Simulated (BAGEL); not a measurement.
**HF/6-31G(d) (density fitting with qzvpp-jkfit, spherical functions) run of GeH3O2F (SMILES [OH][GeH]([OH])[F])**

Aim: the vertical singlet–triplet gap of GeH3O2F at HF/6-31G* (density fitting with qzvpp-jkfit, spherical functions), from 2 runs. 

Program for the calculation: BAGEL 1.2.2.

6 further runs of the same task are left out: 3 that didn't finish, 3 set aside as unsound or not needed.

### Step 1. The molecule

GeH3O2F: 7 atoms, total charge 0, spin state singlet. As SMILES, `[OH][GeH]([OH])[F]`. The shape is that of a PBE0-D4/def2-TZVP optimisation. This is one conformer, not always the lowest.

Bond lengths: O1–Ge2 1.758 Å, Ge2–O3 1.748 Å, Ge2–F4 1.736 Å, O1–H5 0.961 Å, Ge2–H6 1.522 Å, O3–H7 0.961 Å. Angles: O1–Ge2–O3 108.4°, O1–Ge2–F4 104.7°, O3–Ge2–F4 110.1°, O1–Ge2–H6 116.0°, O3–Ge2–H6 108.9°, F4–Ge2–H6 108.5°, Ge2–O1–H5 112.4°, Ge2–O3–H7 112.8°.

### Step 2. A single-point energy at HF/6-31G(d) (density fitting with qzvpp-jkfit, spherical functions)

The input, input.json:

```json
{ "bagel" : [

{
  "title" : "molecule",
  "basis" : "6-31gs.json",
  "df_basis" : "qzvpp-jkfit",
  "angstrom" : true,
  "geometry" : [
    { "atom" : "O", "xyz" : [   -0.352900,    1.140300,   -0.859300 ] },
    { "atom" : "Ge", "xyz" : [   -0.107500,   -0.026800,    0.432400 ] },
    { "atom" : "O", "xyz" : [    1.518200,   -0.656000,    0.307600 ] },
    { "atom" : "F", "xyz" : [   -1.260300,   -1.284500,    0.113200 ] },
    { "atom" : "H", "xyz" : [   -1.209200,    1.041800,   -1.283900 ] },
    { "atom" : "H", "xyz" : [   -0.331400,    0.485800,    1.847500 ] },
    { "atom" : "H", "xyz" : [    1.804400,   -0.768700,   -0.603100 ] }
  ]
},
{ "title" : "hf" },
{ "title" : "print", "file" : "orbitals.molden", "orbitals" : true }

]}
```

The basis set 6-31G* is read from a file made from the Basis Set Exchange's data (not shown).

On the command line:

```sh
BAGEL_NUM_THREADS=1 BAGEL input.json > input.out
```

Output:

```text
* using 1 threads per process

  ===============================================================
  ===============================================================

  *** Geometry ***

  { "atom" : "O", "xyz" : [     -0.666884,      2.154855,     -1.623842 ] },
  { "atom" : "Ge", "xyz" : [     -0.203146,     -0.050645,      0.817118 ] },
  { "atom" : "O", "xyz" : [      2.868982,     -1.239660,      0.581280 ] },
  { "atom" : "F", "xyz" : [     -2.381622,     -2.427353,      0.213917 ] },
  { "atom" : "H", "xyz" : [     -2.285057,      1.968717,     -2.426219 ] },
  { "atom" : "H", "xyz" : [     -0.626255,      0.918029,      3.491269 ] },
  { "atom" : "H", "xyz" : [      3.409822,     -1.452632,     -1.139694 ] },

  Number of auxiliary basis functions:      551

  Since a DF basis is specified, we compute 2- and 3-index integrals:
    o Being stored without compression. Storage requirement is 0.028 GB

  Number of basis functions:       80
  Number of electrons      :       60

    * METHOD: MOLECULE                             0.30

  *** RHF ***

  === Nuclear Repulsion ===
   327.3279150658

      * DIIS with orbital gradients will be used.

  === RHF iteration (6-31gs.json) ===
      0      -2325.69535153          0.02750345           0.09
      1      -2325.90935477          0.01820658           0.08
      2      -2326.05641183          0.00127946           0.08
      3      -2326.05744603          0.00054313           0.08
      4      -2326.05756139          0.00009292           0.08
      5      -2326.05757090          0.00002599           0.08
      6      -2326.05757183          0.00000904           0.08
      7      -2326.05757190          0.00000293           0.08
      8      -2326.05757191          0.00000055           0.08
      9      -2326.05757191          0.00000021           0.08
     10      -2326.05757191          0.00000009           0.08
     11      -2326.05757191          0.00000003           0.08
     12      -2326.05757191          0.00000001           0.08
    * SCF iteration converged.

    * Permanent dipole moment:
           (    0.268902,    -0.348676,     0.251200) a.u.

    * METHOD: HF                                   1.29

    * METHOD: PRINT                                0.01

  ===============================================================
```

Wall time 1.8 s (1 thread of Arm Neoverse V2, shared host); peak memory 0.13 GiB.

### Step 3. The triplet, same level

The input, hf.json:

```json
{ "bagel": [

{
  "title": "molecule",
  "basis": "6-31gs.json",
  "df_basis": "qzvpp-jkfit",
  "angstrom": "true",
  "geometry": [
    { "atom": "O", "xyz": [   -0.352900,    1.140300,   -0.859300 ] },
    { "atom": "Ge", "xyz": [   -0.107500,   -0.026800,    0.432400 ] },
    { "atom": "O", "xyz": [    1.518200,   -0.656000,    0.307600 ] },
    { "atom": "F", "xyz": [   -1.260300,   -1.284500,    0.113200 ] },
    { "atom": "H", "xyz": [   -1.209200,    1.041800,   -1.283900 ] },
    { "atom": "H", "xyz": [   -0.331400,    0.485800,    1.847500 ] },
    { "atom": "H", "xyz": [    1.804400,   -0.768700,   -0.603100 ] }
  ]
},
{
  "title": "rohf",
  "nopen": 2
},
{
  "title": "print",
  "file": "orbitals.molden",
  "orbitals": "true"
}

]}
```

The basis set 6-31G* is read from a file made from the Basis Set Exchange's data (not shown).

On the command line:

```sh
BAGEL_NUM_THREADS=1 BAGEL hf.json > hf.out
```

Output:

```text
* using 1 threads per process

  ===============================================================
  ===============================================================

  *** Geometry ***

  { "atom" : "O", "xyz" : [     -0.666884,      2.154855,     -1.623842 ] },
  { "atom" : "Ge", "xyz" : [     -0.203146,     -0.050645,      0.817118 ] },
  { "atom" : "O", "xyz" : [      2.868982,     -1.239660,      0.581280 ] },
  { "atom" : "F", "xyz" : [     -2.381622,     -2.427353,      0.213917 ] },
  { "atom" : "H", "xyz" : [     -2.285057,      1.968717,     -2.426219 ] },
  { "atom" : "H", "xyz" : [     -0.626255,      0.918029,      3.491269 ] },
  { "atom" : "H", "xyz" : [      3.409822,     -1.452632,     -1.139694 ] },

  Number of auxiliary basis functions:      551

  Since a DF basis is specified, we compute 2- and 3-index integrals:
    o Being stored without compression. Storage requirement is 0.028 GB

  Number of basis functions:       80
  Number of electrons      :       60

    * METHOD: MOLECULE                             0.28

  *** Open-shell HF ***

  === Nuclear Repulsion ===
   327.3279150658

      * DIIS with orbital gradients will be used.

  === ROHF iteration (6-31gs.json) ===
      0      -2325.27709776          0.05373100           0.16
      1      -2325.44293433          0.04561094           0.16
      2      -2325.53823049          0.03518421           0.16
      3      -2325.69891990          0.00371832           0.16
      4      -2325.70178994          0.00172988           0.16
      5      -2325.70644084          0.00169775           0.16
      6      -2325.70863459          0.00172070           0.16
      7      -2325.70805336          0.00166908           0.16
      8      -2325.70639274          0.00127057           0.16
      9      -2325.70659005          0.00077222           0.16
     10      -2325.70787585          0.00046549           0.16
     11      -2325.70874783          0.00036859           0.16
     12      -2325.70881482          0.00029849           0.16
     13      -2325.70892969          0.00029794           0.16
     14      -2325.70910642          0.00030794           0.16
     15      -2325.70912435          0.00031790           0.16
     16      -2325.70913478          0.00032000           0.16
     17      -2325.70917567          0.00031344           0.16
     18      -2325.70906985          0.00029789           0.16
     19      -2325.70887443          0.00024973           0.16
     20      -2325.70882010          0.00021885           0.16
     21      -2325.70874745          0.00018255           0.16
     22      -2325.70869066          0.00015440           0.16
     23      -2325.70864779          0.00010417           0.16
     24      -2325.70868279          0.00005113           0.16
     25      -2325.70870111          0.00002965           0.16
     26      -2325.70871746          0.00001784           0.16
     27      -2325.70871284          0.00001344           0.16
     28      -2325.70871230          0.00001034           0.16
     29      -2325.70871258          0.00000802           0.16
     30      -2325.70871160          0.00000697           0.16
     31      -2325.70871117          0.00000706           0.16
     32      -2325.70871138          0.00000717           0.16
     33      -2325.70871133          0.00000719           0.16
     34      -2325.70871115          0.00000708           0.16
     35      -2325.70871134          0.00000708           0.16
     36      -2325.70871129          0.00000719           0.16
     37      -2325.70871164          0.00000692           0.16
     38      -2325.70871119          0.00000712           0.16
     39      -2325.70871165          0.00000686           0.16
     40      -2325.70871212          0.00000621           0.16
     41      -2325.70871187          0.00000525           0.16
     42      -2325.70871274          0.00000286           0.16
     43      -2325.70871106          0.00000186           0.16
     44      -2325.70871123          0.00000123           0.16
     45      -2325.70871074          0.00000090           0.16
     46      -2325.70871105          0.00000052           0.16
     47      -2325.70871100          0.00000032           0.16
     48      -2325.70871103          0.00000022           0.16
     49      -2325.70871110          0.00000015           0.16
     50      -2325.70871113          0.00000012           0.16
     51      -2325.70871113          0.00000007           0.16
     52      -2325.70871113          0.00000005           0.16
     53      -2325.70871113          0.00000003           0.16
     54      -2325.70871113          0.00000002           0.16
     55      -2325.70871113          0.00000001           0.16
     56      -2325.70871113          0.00000001           0.16
    * SCF iteration converged.

    * S^2 (ROHF) is 2.0000

    * Permanent dipole moment:
           (    0.055986,    -0.259842,    -0.047842) a.u.

    * METHOD: ROHF                                 9.17

    * METHOD: PRINT                                0.01

  ===============================================================
```

Run time: 9.6 s. Hardware: 1 thread of Arm Neoverse V2, shared host; peak memory 0.13 GiB.

### Step 4. Results

Level: HF/6-31G* (density fitting with qzvpp-jkfit, spherical functions).

```
                                        quantity           value
                           singlet: total energy  -2326.05757 Eh
                          singlet: dipole moment          1.29 D
                            singlet: HOMO energy       -13.58 eV
                            singlet: LUMO energy         4.00 eV
                          singlet: HOMO–LUMO gap        17.58 eV
                           triplet: total energy  -2325.70871 Eh
                          triplet: dipole moment          0.69 D
                                   triplet: ⟨S²⟩           2.000
vertical energy of the triplet above the singlet        9.493 eV
```

At this shape the triplet lies 9.49 eV (219 kcal/mol) above the singlet.
